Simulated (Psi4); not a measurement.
**PBE/cc-pVDZ run of CH5BO2 (SMILES COBO)**

Aim: the energy change on altering one bond length of CH5BO2 at PBE/cc-pVDZ, from 2 runs. 

Program for the calculation: Psi4 1.11.

1 further run of the same task is left out (it didn't finish). Runs told in other sessions of the task aren't counted.

## 1. Starting point

CH5BO2: 9 atoms, total charge 0, spin state singlet. SMILES: `COBO`. The coordinates come from a PBE0-D4/def2-TZVP relaxation. This is one conformer, not always the lowest.

Bond lengths: C1–O2 1.410 Å, O2–B3 1.356 Å, B3–O4 1.356 Å, C1–H5 1.094 Å, C1–H6 1.092 Å, C1–H7 1.092 Å, B3–H8 1.199 Å, O4–H9 0.962 Å. Some angles: C1–O2–B3 121.7°, O2–B3–O4 119.6°, O2–C1–H5 111.5°, O2–C1–H6 109.2°, O2–C1–H7 109.3°, O2–B3–H8 121.8°, O4–B3–H8 118.6°, B3–O4–H9 112.1°, H5–C1–H6 109.1°, H5–C1–H7 109.0°.

## 2. Energy and gradient at PBE/cc-pVDZ

ch5bo2.py

```python
import psi4

psi4.set_memory(2200000000)
psi4.set_num_threads(1)
psi4.core.set_output_file('output.dat', False)

molecule = psi4.geometry("""
0 1
C      0.281800     0.801900    -1.057400
O     -0.113500     0.454800     0.251000
B     -0.134900    -0.834100     0.671600
O     -0.524600    -1.118500     1.938500
H      0.568100    -0.079800    -1.637600
H      1.131400     1.486400    -1.006200
H     -0.544800     1.307500    -1.561700
H      0.183900    -1.738400    -0.047600
H     -0.758900    -0.326300     2.432200
units angstrom
symmetry c1
no_reorient
no_com
""")

psi4.set_options(dict(puream=True, e_convergence=1e-09, d_convergence=1e-08, scf_type='pk', dft_radial_points=99, dft_spherical_points=590))

e, wfn = psi4.gradient("pbe/cc-pVDZ", molecule=molecule, return_wfn=True)
print('gradient / Eh bohr^-1')
print(e.np.round(6))
print(f'energy = {wfn.energy():.10f} Eh')
```

Command:

```bash
$ python ch5bo2.py
```

output.dat:

```text
[...]
  Running in c1 symmetry.
[...]
  Nuclear repulsion =  115.438950461155656
[...]
  Multiplicity = 1
[...]
  Nalpha       = 16
  Nbeta        = 16
[...]
    Number of basis functions: 81
[...]
   @RKS iter   1:  -215.90020271727957   -2.49699e-01   1.08313e-02 ADIIS/DIIS
[...]
   @RKS iter  11:  -216.24325749423943   -1.19940e-11   7.42980e-09 DIIS
[...]
    Orbital Energies [Eh]
    ---------------------
    Doubly Occupied:
       1A    -18.776366     2A    -18.769720     3A     -9.943434
       4A     -6.533873     5A     -0.955808     6A     -0.922997
       7A     -0.631585     8A     -0.500494     9A     -0.463713
      10A     -0.416217    11A     -0.407007    12A     -0.329154
      13A     -0.314173    14A     -0.307639    15A     -0.267602
      16A     -0.248330
[...]
  @RKS Final Energy:  -216.24325749423943
   => Energetics <=
    Nuclear Repulsion Energy =            115.4389504611556561
    One-Electron Energy =                -523.5425360228437057
    Two-Electron Energy =                 220.2019451060159554
    DFT Exchange-Correlation Energy =     -28.3416170385673070
    Empirical Dispersion Energy =           0.0000000000000000
    VV10 Nonlocal Energy =                  0.0000000000000000
    Total Energy =                       -216.2432574942394297
[...]
 Multipole Moments:
 ------------------------------------------------------------------------------------
     Multipole            Electronic (a.u.)      Nuclear  (a.u.)        Total (a.u.)
 ------------------------------------------------------------------------------------
 L = 1.  Multiply by 2.5417464519 to convert [e a0] to [Debye]
 Dipole X            :          6.6565489           -6.6306710            0.0258779
 Dipole Y            :          8.2186604           -7.5953762            0.6232841
 Dipole Z            :        -24.2722371           24.0159624           -0.2562747
 Magnitude           :                                                    0.6744105
[...]
  -Total Gradient:
     Atom            X                  Y                   Z
    ------   -----------------  -----------------  -----------------
       1        0.000591999402     0.001881743106    -0.002512312572
       2        0.003113869410    -0.010831933787    -0.006294821558
       3       -0.001047486656     0.001792381679     0.002425164549
       4       -0.000335351536     0.017100164927    -0.003672338103
       5       -0.003175285267     0.008733876434     0.006846145167
       6       -0.008872686446    -0.007525565718     0.000194544566
       7        0.008273303859    -0.005706497059     0.005853590548
       8       -0.001899648248     0.007428848488     0.003783823843
       9        0.003349280882    -0.012867547385    -0.006618641171
[...]
```

Standard output:

```text
gradient / Eh bohr^-1
[[ 0.000592  0.001882 -0.002512]
 [ 0.003114 -0.010832 -0.006295]
 [-0.001047  0.001792  0.002425]
 [-0.000335  0.0171   -0.003672]
 [-0.003175  0.008734  0.006846]
 [-0.008873 -0.007526  0.000195]
 [ 0.008273 -0.005706  0.005854]
 [-0.0019    0.007429  0.003784]
 [ 0.003349 -0.012868 -0.006619]]
energy = -216.2432574942 Eh
```

Run time: 31 s. Hardware: 1 thread of Intel Xeon Platinum 8259CL at 2.50GHz (Skylake/Cascade Lake), shared host; peak memory 1.4 GiB.

## 3. The distorted shape at the same level

calc.inp

```
memory 2.2 GB

molecule molecule1 {
  C      0.405793     0.726058    -0.981753
  O      0.010493     0.378958     0.326647
  B     -0.010907    -0.909942     0.747247
  O     -0.400607    -1.194342     2.014147
  H      0.692093    -0.155642    -1.561953
  H      1.255393     1.410558    -0.930553
  H     -0.544800     1.307500    -1.561700
  H      0.307893    -1.814242     0.028047
  H     -0.634907    -0.402142     2.507847
  symmetry c1
  no_reorient
  no_com
}

set basis cc-pVDZ
set reference rks
set puream true
set e_convergence 1e-09
set d_convergence 1e-08
set scf_type pk
set dft_radial_points 99
set dft_spherical_points 590

E, wfn = gradient('pbe', return_wfn=True)
oeprop(wfn, 'QUADRUPOLE', 'LOWDIN_CHARGES', 'WIBERG_LOWDIN_INDICES', title='PBE')
```

Command:

```bash
$ psi4 calc.inp calc.out -n 1
```

calc.out, cut to the lines that bear on the results:

```text
[...]
  Running in c1 symmetry.
[...]
  Nuclear repulsion =  114.831905604449460
[...]
  Multiplicity = 1
[...]
  Nalpha       = 16
  Nbeta        = 16
[...]
    Number of basis functions: 81
[...]
   @RKS iter   1:  -215.89188360282662   -2.80783e-01   1.07919e-02 ADIIS/DIIS
[...]
   @RKS iter  12:  -216.23427315147401   -9.66338e-13   3.04278e-09 DIIS
[...]
    Orbital Energies [Eh]
    ---------------------
    Doubly Occupied:
       1A    -18.779575     2A    -18.771509     3A     -9.957921
       4A     -6.536099     5A     -0.958086     6A     -0.924818
       7A     -0.623685     8A     -0.501856     9A     -0.464900
      10A     -0.416054    11A     -0.395098    12A     -0.328854
      13A     -0.312873    14A     -0.309292    15A     -0.269014
      16A     -0.248068
[...]
  @RKS Final Energy:  -216.23427315147401
   => Energetics <=
    Nuclear Repulsion Energy =            114.8319056044494602
    One-Electron Energy =                -522.3272122847737364
    Two-Electron Energy =                 219.5506186821784809
    DFT Exchange-Correlation Energy =     -28.2895851533282148
    Empirical Dispersion Energy =           0.0000000000000000
    VV10 Nonlocal Energy =                  0.0000000000000000
    Total Energy =                       -216.2342731514740137
[...]
  -Total Gradient:
     Atom            X                  Y                   Z
    ------   -----------------  -----------------  -----------------
       1        0.049443121081    -0.026081792002     0.022355387219
       2        0.002319299203    -0.013799577427    -0.001872162765
       3       -0.000588142047     0.003387585456     0.002256741322
       4       -0.000632215422     0.016796770293    -0.003197860380
       5       -0.000788578898     0.008123246308     0.007932291817
       6       -0.006432223766    -0.009287728722     0.000945120942
       7       -0.044854902441     0.026448889387    -0.025461811738
       8       -0.001875960079     0.007318080319     0.003760570658
       9        0.003412967423    -0.012900814450    -0.006711336455
[...]
 Multipole Moments:
 ------------------------------------------------------------------------------------
[...]
```

It took 35 s on 1 thread of Intel Xeon Platinum 8259CL at 2.50GHz (Skylake/Cascade Lake), shared host; peak memory 1.4 GiB.

## 4. What came out

Level: PBE/cc-pVDZ.

```
                                                         quantity          value
                                        first shape: total energy  -216.24326 Eh
                                       first shape: dipole moment         1.71 D
                                         first shape: HOMO energy       -6.76 eV
                                         first shape: LUMO energy        0.40 eV
                                       first shape: HOMO–LUMO gap        7.16 eV
                            first shape: largest force on an atom     0.900 eV/Å
                                    distorted shape: total energy  -216.23427 Eh
                                   distorted shape: dipole moment         1.58 D
                                     distorted shape: HOMO energy       -6.75 eV
                                     distorted shape: LUMO energy        0.33 eV
                                   distorted shape: HOMO–LUMO gap        7.08 eV
                        distorted shape: largest force on an atom     3.096 eV/Å
energy change with the C1–H7 bond stretched from 1.092 to 1.256 Å       0.244 eV
```

In words: With the C1–H7 bond stretched from 1.092 to 1.256 Å the energy rises by 0.24 eV (23.6 kJ/mol). The first shape isn't relaxed at this level, so the change isn't measured from a minimum. The largest force (first shape) is 0.90 eV/Å: the shape isn't a stationary point for this species at this level.
